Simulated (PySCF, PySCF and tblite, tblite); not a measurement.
# C₅H₁₀BFO: a scan of pyramidal angle, part 2 of 4

PySCF and tblite. Atoms count from 0.

### 8 Shieldings, coordinate held at 23.8: PBE0/pcSseg-1 in methanol

Job settings and geometry (Å):

```
{"job": {"kind": "nmr", "xc": "PBE0", "basis": "pcSseg-1", "solvent": "methanol", "every": 1, "pop": false}, "charge": 0, "multiplicity": 1}
C      3.471608    -0.859332     0.455083
C      2.267060    -0.193016     0.002025
C      1.266353     0.364596    -0.367959
B      0.008295     1.114825    -0.851152
F     -0.172861     1.166060    -2.204098
O     -1.308284     0.010430    -0.430431
C     -1.350069    -0.442765     0.903263
C     -2.571463     0.328116    -0.976236
H      3.961298    -0.263595     1.226048
H      4.160455    -0.992872    -0.379126
H      3.226519    -1.838806     0.867722
H     -0.279863     2.129851    -0.296022
H     -1.767834     0.317693     1.572919
H     -0.322248    -0.655478     1.192780
H     -1.953988    -1.352568     0.963753
H     -3.207698    -0.561315    -0.972168
H     -2.401170     0.655005    -1.999533
H     -3.060034     1.130815    -0.412227
```

The program printed:

```text
coarse grid: 14888 points
cycle   1  E = -395.8339995437  dE =  8.001e-01  |g| = 6.153e-01  |ddm| = 3.850e+00
cycle   2  E = -395.8063807815  dE =  2.762e-02  |g| = 7.727e-01  |ddm| = 1.171e+00
cycle   3  E = -395.9042843041  dE = -9.790e-02  |g| = 1.110e-01  |ddm| = 6.521e-01
cycle   4  E = -395.9064625645  dE = -2.178e-03  |g| = 5.343e-02  |ddm| = 1.214e-01
cycle   5  E = -395.9070870307  dE = -6.245e-04  |g| = 1.856e-02  |ddm| = 4.693e-02
cycle   6  E = -395.9071630776  dE = -7.605e-05  |g| = 2.689e-03  |ddm| = 1.652e-02
cycle   7  E = -395.9071647138  dE = -1.636e-06  |g| = 6.249e-04  |ddm| = 2.773e-03
final grid: 143784 points
cycle   8  E = -395.9703394401  dE = -4.561e-05  |g| = 1.325e-02  |ddm| = 3.914e-02
cycle   9  E = -395.9703120235  dE =  2.742e-05  |g| = 1.867e-02  |ddm| = 1.792e-02
cycle  10  E = -395.9703704518  dE = -5.843e-05  |g| = 1.931e-03  |ddm| = 1.055e-02
cycle  11  E = -395.9703712723  dE = -8.205e-07  |g| = 3.833e-04  |ddm| = 1.773e-03
cycle  12  E = -395.9703712963  dE = -2.392e-08  |g| = 2.257e-04  |ddm| = 4.002e-04
cycle  13  E = -395.9703713082  dE = -1.197e-08  |g| = 3.723e-05  |ddm| = 1.741e-04
cycle  14  E = -395.9703713086  dE = -3.673e-10  |g| = 5.910e-06  |ddm| = 4.567e-05
converged SCF energy = -395.9703713086

GIAO shielding tensors (ppm)
atom      isotropic    diamagn.    paramagn.     s11        s22        s33       span
  0 C      182.350     252.632     -70.281    173.959    174.647    198.445     24.486
  1 C       80.710     275.923    -195.212    -13.523     -0.667    256.322    269.845
  2 C       96.583     259.604    -163.021      6.337      9.208    274.204    267.867
  3 B       93.280     190.336     -97.056     80.025     94.088    105.728     25.704
  4 F      343.368     468.902    -125.534    242.466    307.387    480.252    237.786
  5 O      308.888     402.761     -93.874    262.351    307.633    356.680     94.328
  6 C      126.767     249.481    -122.713     96.371     99.519    184.412     88.041
  7 C      127.594     243.342    -115.747     93.818    103.148    185.817     91.998
  8 H       29.485      27.550       1.935     24.363     27.720     36.373     12.011
  9 H       29.546      26.302       3.245     24.409     27.597     36.633     12.225
 10 H       29.530      30.674      -1.144     24.344     28.103     36.145     11.802
 11 H       28.448      32.512      -4.064     26.836     27.954     30.554      3.718
 12 H       28.345      31.069      -2.723     25.292     25.390     34.354      9.062
 13 H       26.932      33.025      -6.093     21.269     28.285     31.242      9.973
 14 H       28.006      30.677      -2.671     24.473     25.348     34.197      9.724
 15 H       28.006      27.603       0.403     24.121     25.373     34.525     10.405
 16 H       27.365      28.850      -1.485     22.220     26.942     32.934     10.714
 17 H       28.361      27.861       0.501     24.813     25.414     34.857     10.044
```

It took 25 s on 1 thread of Intel Xeon Platinum 8488C, shared host; peak memory 0.9 GiB.

This run: HOMO -7.46 eV, LUMO 0.51 eV; dipole 5.59 D.

### 9 Shieldings, coordinate held at -24.1: PBE0/pcSseg-1 in methanol

Job settings and geometry (Å):

```
{"job": {"kind": "nmr", "xc": "PBE0", "basis": "pcSseg-1", "solvent": "methanol", "every": 1, "pop": false}, "charge": 0, "multiplicity": 1}
C      3.509638    -0.550512     0.692602
C      2.276287    -0.155469     0.041501
C      1.252511     0.188584    -0.490190
B     -0.022497     0.639409    -1.236005
F     -0.432150    -0.192078    -2.253376
O     -1.302881     0.426935    -0.091114
C     -1.356789    -0.823582     0.567609
C     -2.566984     0.924324    -0.480588
H      3.852205     0.241304     1.359498
H      4.279118    -0.735973    -0.056822
H      3.359142    -1.461807     1.272775
H     -0.114795     1.793130    -1.506615
H     -1.965137    -0.734748     1.471713
H     -0.331515    -1.081738     0.826624
H     -1.774384    -1.598789    -0.083132
H     -3.026382     0.288967    -1.245215
H     -2.407574     1.919038    -0.890232
H     -3.222747     0.982021     0.392538
```

The program printed:

```text
coarse grid: 14888 points
cycle   1  E = -395.8350656897  dE =  8.016e-01  |g| = 6.173e-01  |ddm| = 3.890e+00
cycle   2  E = -395.8083636953  dE =  2.670e-02  |g| = 7.739e-01  |ddm| = 1.314e+00
cycle   3  E = -395.9059269017  dE = -9.756e-02  |g| = 1.096e-01  |ddm| = 7.507e-01
cycle   4  E = -395.9080326206  dE = -2.106e-03  |g| = 5.336e-02  |ddm| = 1.236e-01
cycle   5  E = -395.9086613665  dE = -6.287e-04  |g| = 1.842e-02  |ddm| = 4.612e-02
cycle   6  E = -395.9087360947  dE = -7.473e-05  |g| = 2.661e-03  |ddm| = 1.684e-02
cycle   7  E = -395.9087377643  dE = -1.670e-06  |g| = 3.844e-04  |ddm| = 2.775e-03
final grid: 143784 points
cycle   8  E = -395.9714902921  dE = -4.615e-05  |g| = 1.308e-02  |ddm| = 3.969e-02
cycle   9  E = -395.9714645468  dE =  2.575e-05  |g| = 1.823e-02  |ddm| = 1.821e-02
cycle  10  E = -395.9715212023  dE = -5.666e-05  |g| = 1.981e-03  |ddm| = 1.073e-02
cycle  11  E = -395.9715220602  dE = -8.579e-07  |g| = 4.073e-04  |ddm| = 1.868e-03
cycle  12  E = -395.9715220870  dE = -2.684e-08  |g| = 2.360e-04  |ddm| = 4.129e-04
cycle  13  E = -395.9715221000  dE = -1.299e-08  |g| = 4.233e-05  |ddm| = 1.854e-04
cycle  14  E = -395.9715221004  dE = -4.393e-10  |g| = 9.024e-06  |ddm| = 5.318e-05
converged SCF energy = -395.9715221004

GIAO shielding tensors (ppm)
atom      isotropic    diamagn.    paramagn.     s11        s22        s33       span
  0 C      182.354     252.639     -70.285    174.137    174.609    198.316     24.178
  1 C       80.222     275.834    -195.612    -11.008     -1.407    253.080    264.088
  2 C       96.194     261.442    -165.248      6.016      7.570    274.996    268.980
  3 B       93.110     190.316     -97.206     78.386     96.534    104.412     26.025
  4 F      356.552     470.169    -113.618    273.388    311.047    485.221    211.833
  5 O      301.662     402.899    -101.237    269.225    282.258    353.502     84.277
  6 C      126.971     249.993    -123.022     97.704     99.212    183.997     86.293
  7 C      123.747     243.234    -119.487     89.120     96.678    185.442     96.323
  8 H       29.524      28.335       1.189     24.386     27.730     36.456     12.070
  9 H       29.529      25.897       3.632     24.440     27.615     36.532     12.091
 10 H       29.551      30.343      -0.792     24.404     28.070     36.180     11.776
 11 H       28.311      32.469      -4.158     26.099     28.292     30.542      4.443
 12 H       28.042      30.852      -2.809     24.388     25.599     34.140      9.752
 13 H       26.758      33.264      -6.506     21.273     28.047     30.956      9.683
 14 H       28.143      31.170      -3.027     24.878     25.761     33.790      8.912
 15 H       27.870      27.778       0.092     24.050     25.656     33.904      9.854
 16 H       27.642      28.549      -0.907     23.458     25.544     33.924     10.466
 17 H       27.855      27.526       0.328     24.072     25.105     34.388     10.316
```

It took 25 s on 1 thread of Intel Xeon Platinum 8488C, shared host; peak memory 0.9 GiB.

In short: HOMO -7.45 eV, LUMO 0.57 eV; dipole 5.32 D.

### 10 Shieldings, coordinate held at 32.5: PBE0/pcSseg-1 in methanol

Job settings and geometry (Å):

```
{"job": {"kind": "nmr", "xc": "PBE0", "basis": "pcSseg-1", "solvent": "methanol", "every": 1, "pop": false}, "charge": 0, "multiplicity": 1}
C      3.478026    -0.846559     0.449730
C      2.267829    -0.183126     0.007730
C      1.262026     0.372143    -0.351567
B     -0.022747     1.092779    -0.808478
F     -0.173822     1.249674    -2.155735
O     -1.293857    -0.127826    -0.495353
C     -1.352592    -0.447777     0.879981
C     -2.542831     0.310185    -0.998361
H      3.969408    -0.256018     1.223452
H      4.163890    -0.970555    -0.388073
H      3.239174    -1.830236     0.855885
H     -0.391611     2.036356    -0.178450
H     -1.673331     0.412526     1.476471
H     -0.346882    -0.738254     1.179334
H     -2.046650    -1.279132     1.031711
H     -3.274573    -0.498148    -0.913571
H     -2.393159     0.566156    -2.045051
H     -2.901859     1.190329    -0.455257
```

The program printed:

```text
coarse grid: 14888 points
cycle   1  E = -395.8331132012  dE =  7.946e-01  |g| = 6.144e-01  |ddm| = 3.856e+00
cycle   2  E = -395.8065057638  dE =  2.661e-02  |g| = 7.687e-01  |ddm| = 1.156e+00
cycle   3  E = -395.9032529084  dE = -9.675e-02  |g| = 1.107e-01  |ddm| = 6.410e-01
cycle   4  E = -395.9054005759  dE = -2.148e-03  |g| = 5.276e-02  |ddm| = 1.201e-01
cycle   5  E = -395.9060077988  dE = -6.072e-04  |g| = 1.865e-02  |ddm| = 4.669e-02
cycle   6  E = -395.9060845075  dE = -7.671e-05  |g| = 2.789e-03  |ddm| = 1.661e-02
cycle   7  E = -395.9060862398  dE = -1.732e-06  |g| = 7.036e-04  |ddm| = 2.809e-03
final grid: 143784 points
cycle   8  E = -395.9696082449  dE = -4.642e-05  |g| = 1.392e-02  |ddm| = 4.128e-02
cycle   9  E = -395.9695744285  dE =  3.382e-05  |g| = 2.013e-02  |ddm| = 1.908e-02
cycle  10  E = -395.9696425672  dE = -6.814e-05  |g| = 1.959e-03  |ddm| = 1.136e-02
cycle  11  E = -395.9696434148  dE = -8.476e-07  |g| = 3.825e-04  |ddm| = 1.780e-03
cycle  12  E = -395.9696434364  dE = -2.165e-08  |g| = 2.445e-04  |ddm| = 4.164e-04
cycle  13  E = -395.9696434505  dE = -1.411e-08  |g| = 3.760e-05  |ddm| = 1.907e-04
cycle  14  E = -395.9696434509  dE = -3.713e-10  |g| = 7.100e-06  |ddm| = 4.718e-05
converged SCF energy = -395.9696434509

GIAO shielding tensors (ppm)
atom      isotropic    diamagn.    paramagn.     s11        s22        s33       span
  0 C      182.397     252.637     -70.239    173.986    174.663    198.543     24.556
  1 C       81.256     276.028    -194.772    -12.382     -0.782    256.933    269.315
  2 C       96.446     259.796    -163.350      6.822      8.280    274.236    267.414
  3 B       91.510     191.006     -99.495     76.708     92.059    105.763     29.055
  4 F      337.279     468.922    -131.643    230.244    302.297    479.296    249.051
  5 O      303.283     400.977     -97.695    269.348    296.859    343.641     74.293
  6 C      125.158     249.932    -124.774     93.322     98.810    183.342     90.020
  7 C      125.026     244.050    -119.023     91.020     99.998    184.061     93.041
  8 H       29.501      27.547       1.954     24.388     27.710     36.404     12.016
  9 H       29.567      26.364       3.203     24.414     27.617     36.670     12.255
 10 H       29.536      30.673      -1.137     24.351     28.118     36.139     11.788
 11 H       28.553      32.864      -4.311     27.156     28.232     30.272      3.116
 12 H       28.464      31.469      -3.006     25.355     25.913     34.123      8.768
 13 H       27.080      33.020      -5.940     21.601     28.104     31.535      9.934
 14 H       27.999      30.489      -2.490     24.403     25.435     34.161      9.758
 15 H       27.931      27.478       0.452     24.110     25.283     34.399     10.289
 16 H       27.409      28.851      -1.442     22.466     26.623     33.139     10.673
 17 H       28.470      28.296       0.174     25.051     25.700     34.660      9.609
```

Run time: 25 s. Hardware: 1 thread of Intel Xeon Platinum 8488C, shared host; peak memory 0.9 GiB.

Key values: HOMO -7.47 eV, LUMO 0.48 eV; dipole 5.43 D.

### 11 Shieldings, coordinate held at 12.2: PBE0/pcSseg-1 in methanol

Job settings and geometry (Å):

```
{"job": {"kind": "nmr", "xc": "PBE0", "basis": "pcSseg-1", "solvent": "methanol", "every": 1, "pop": false}, "charge": 0, "multiplicity": 1}
C      3.420495    -0.891252     0.488554
C      2.244895    -0.209791    -0.015199
C      1.272169     0.370441    -0.425326
B      0.054141     1.162912    -0.938790
F     -0.193186     1.100486    -2.276701
O     -1.322375     0.177565    -0.364889
C     -1.299783    -0.429198     0.903888
C     -2.604984     0.344159    -0.924636
H      3.900686    -0.285975     1.258164
H      4.131201    -1.056478    -0.321316
H      3.145829    -1.856438     0.916268
H     -0.150442     2.233881    -0.463639
H     -1.850464     0.167496     1.639525
H     -0.252217    -0.500228     1.194145
H     -1.735460    -1.431110     0.847799
H     -3.090859    -0.629441    -1.038421
H     -2.468869     0.800162    -1.902596
H     -3.234241     0.987789    -0.297810
```

The program printed:

```text
coarse grid: 14888 points
cycle   1  E = -395.8317480897  dE =  7.959e-01  |g| = 6.170e-01  |ddm| = 3.846e+00
cycle   2  E = -395.8019668993  dE =  2.978e-02  |g| = 7.803e-01  |ddm| = 1.168e+00
cycle   3  E = -395.9020839183  dE = -1.001e-01  |g| = 1.112e-01  |ddm| = 6.566e-01
cycle   4  E = -395.9042963406  dE = -2.212e-03  |g| = 5.408e-02  |ddm| = 1.222e-01
cycle   5  E = -395.9049354128  dE = -6.391e-04  |g| = 1.848e-02  |ddm| = 4.724e-02
cycle   6  E = -395.9050110159  dE = -7.560e-05  |g| = 2.654e-03  |ddm| = 1.656e-02
cycle   7  E = -395.9050125829  dE = -1.567e-06  |g| = 6.976e-04  |ddm| = 2.717e-03
final grid: 143784 points
cycle   8  E = -395.9680501819  dE = -4.433e-05  |g| = 1.264e-02  |ddm| = 3.634e-02
cycle   9  E = -395.9680275093  dE =  2.267e-05  |g| = 1.745e-02  |ddm| = 1.651e-02
cycle  10  E = -395.9680787789  dE = -5.127e-05  |g| = 1.898e-03  |ddm| = 9.767e-03
cycle  11  E = -395.9680795639  dE = -7.850e-07  |g| = 3.626e-04  |ddm| = 1.704e-03
cycle  12  E = -395.9680795844  dE = -2.055e-08  |g| = 2.200e-04  |ddm| = 3.844e-04
cycle  13  E = -395.9680795958  dE = -1.137e-08  |g| = 3.822e-05  |ddm| = 1.754e-04
cycle  14  E = -395.9680795962  dE = -3.863e-10  |g| = 5.060e-06  |ddm| = 4.381e-05
converged SCF energy = -395.9680795962

GIAO shielding tensors (ppm)
atom      isotropic    diamagn.    paramagn.     s11        s22        s33       span
  0 C      182.274     252.387     -70.113    173.824    174.586    198.413     24.589
  1 C       79.175     275.668    -196.493    -15.209     -0.834    253.569    268.777
  2 C       96.562     259.134    -162.572      6.515      9.629    273.542    267.026
  3 B       92.089     190.132     -98.043     78.220     93.403    104.643     26.423
  4 F      340.302     468.777    -128.474    235.257    304.167    481.484    246.227
  5 O      315.631     404.218     -88.587    258.771    319.385    368.739    109.968
  6 C      127.609     249.445    -121.836     97.569    100.656    184.603     87.034
  7 C      129.239     242.729    -113.490     94.843    106.176    186.699     91.857
  8 H       29.448      27.554       1.895     24.335     27.715     36.295     11.960
  9 H       29.527      26.058       3.469     24.406     27.536     36.640     12.233
 10 H       29.518      30.688      -1.170     24.347     28.083     36.122     11.775
 11 H       28.250      32.154      -3.904     26.442     27.672     30.636      4.194
 12 H       28.285      30.950      -2.665     24.897     25.465     34.494      9.597
 13 H       26.694      33.202      -6.508     20.878     28.345     30.860      9.983
 14 H       28.085      31.265      -3.180     24.796     25.214     34.244      9.448
 15 H       28.124      27.927       0.197     24.202     25.490     34.680     10.478
 16 H       27.400      28.775      -1.375     22.272     26.996     32.933     10.661
 17 H       28.233      27.534       0.699     24.440     25.331     34.927     10.487
```

It took 25 s on 1 thread of Intel Xeon Platinum 8488C, shared host; peak memory 0.9 GiB.

In short: HOMO -7.47 eV, LUMO 0.43 eV; dipole 5.59 D.

### 12 Shieldings, coordinate held at -12.5: PBE0/pcSseg-1 in methanol

Job settings and geometry (Å):

```
{"job": {"kind": "nmr", "xc": "PBE0", "basis": "pcSseg-1", "solvent": "methanol", "every": 1, "pop": false}, "charge": 0, "multiplicity": 1}
C      3.483518    -0.556354     0.725858
C      2.270813    -0.141626     0.048887
C      1.264353     0.216960    -0.506556
B      0.021438     0.693199    -1.286708
F     -0.294408    -0.045291    -2.396677
O     -1.326698     0.317673    -0.237255
C     -1.348154    -0.856153     0.544793
C     -2.593533     0.888014    -0.475290
H      3.823173     0.226475     1.404546
H      4.266655    -0.750217    -0.007048
H      3.307103    -1.467789     1.298110
H     -0.119346     1.863162    -1.440398
H     -1.775482    -0.640138     1.529447
H     -0.312837    -1.175996     0.650127
H     -1.931740    -1.646226     0.058877
H     -3.227597     0.217929    -1.066939
H     -2.432611     1.809045    -1.030126
H     -3.088361     1.110055     0.475720
```

The program printed:

```text
coarse grid: 14888 points
cycle   1  E = -395.8328961217  dE =  7.967e-01  |g| = 6.195e-01  |ddm| = 3.888e+00
cycle   2  E = -395.8041880985  dE =  2.871e-02  |g| = 7.821e-01  |ddm| = 1.303e+00
cycle   3  E = -395.9040028196  dE = -9.981e-02  |g| = 1.091e-01  |ddm| = 7.454e-01
cycle   4  E = -395.9061170327  dE = -2.114e-03  |g| = 5.383e-02  |ddm| = 1.240e-01
cycle   5  E = -395.9067561664  dE = -6.391e-04  |g| = 1.838e-02  |ddm| = 4.630e-02
cycle   6  E = -395.9068308260  dE = -7.466e-05  |g| = 2.548e-03  |ddm| = 1.671e-02
cycle   7  E = -395.9068323556  dE = -1.530e-06  |g| = 4.057e-04  |ddm| = 2.668e-03
final grid: 143784 points
cycle   8  E = -395.9698056060  dE = -4.582e-05  |g| = 1.241e-02  |ddm| = 4.044e-02
cycle   9  E = -395.9697842180  dE =  2.139e-05  |g| = 1.701e-02  |ddm| = 1.713e-02
cycle  10  E = -395.9698337739  dE = -4.956e-05  |g| = 1.937e-03  |ddm| = 1.013e-02
cycle  11  E = -395.9698345907  dE = -8.168e-07  |g| = 3.955e-04  |ddm| = 1.792e-03
cycle  12  E = -395.9698346165  dE = -2.577e-08  |g| = 2.243e-04  |ddm| = 3.992e-04
cycle  13  E = -395.9698346281  dE = -1.165e-08  |g| = 4.285e-05  |ddm| = 1.800e-04
cycle  14  E = -395.9698346286  dE = -4.570e-10  |g| = 7.999e-06  |ddm| = 5.086e-05
converged SCF energy = -395.9698346286

GIAO shielding tensors (ppm)
atom      isotropic    diamagn.    paramagn.     s11        s22        s33       span
  0 C      182.339     252.627     -70.288    174.079    174.613    198.324     24.246
  1 C       79.239     275.624    -196.385    -11.697     -1.639    251.052    262.749
  2 C       96.435     261.020    -164.585      6.314      8.168    274.824    268.509
  3 B       91.100     190.287     -99.187     74.432     94.545    104.323     29.891
  4 F      341.544     469.308    -127.764    245.322    297.888    481.423    236.101
  5 O      304.346     404.483    -100.137    267.108    280.598    365.332     98.224
  6 C      127.512     249.633    -122.121     97.488    100.705    184.341     86.853
  7 C      123.946     242.616    -118.670     90.337     95.220    186.281     95.944
  8 H       29.520      28.279       1.242     24.388     27.706     36.467     12.080
  9 H       29.520      25.797       3.723     24.432     27.600     36.527     12.095
 10 H       29.541      30.433      -0.892     24.411     28.077     36.135     11.725
 11 H       28.255      32.547      -4.292     26.116     28.317     30.331      4.216
 12 H       28.074      31.236      -3.162     24.684     25.316     34.221      9.537
 13 H       26.646      33.273      -6.627     21.201     28.174     30.563      9.362
 14 H       28.140      30.791      -2.651     24.842     25.468     34.109      9.267
 15 H       27.860      27.427       0.434     24.224     25.148     34.209      9.985
 16 H       27.556      28.617      -1.061     23.375     25.788     33.504     10.129
 17 H       27.845      27.820       0.025     24.125     24.952     34.458     10.333
```

Wall time 25 s (1 thread of Intel Xeon Platinum 8488C, shared host); peak memory 0.9 GiB.

In short: HOMO -7.48 eV, LUMO 0.50 eV; dipole 5.53 D.

(Continued in part 3 of 4.)
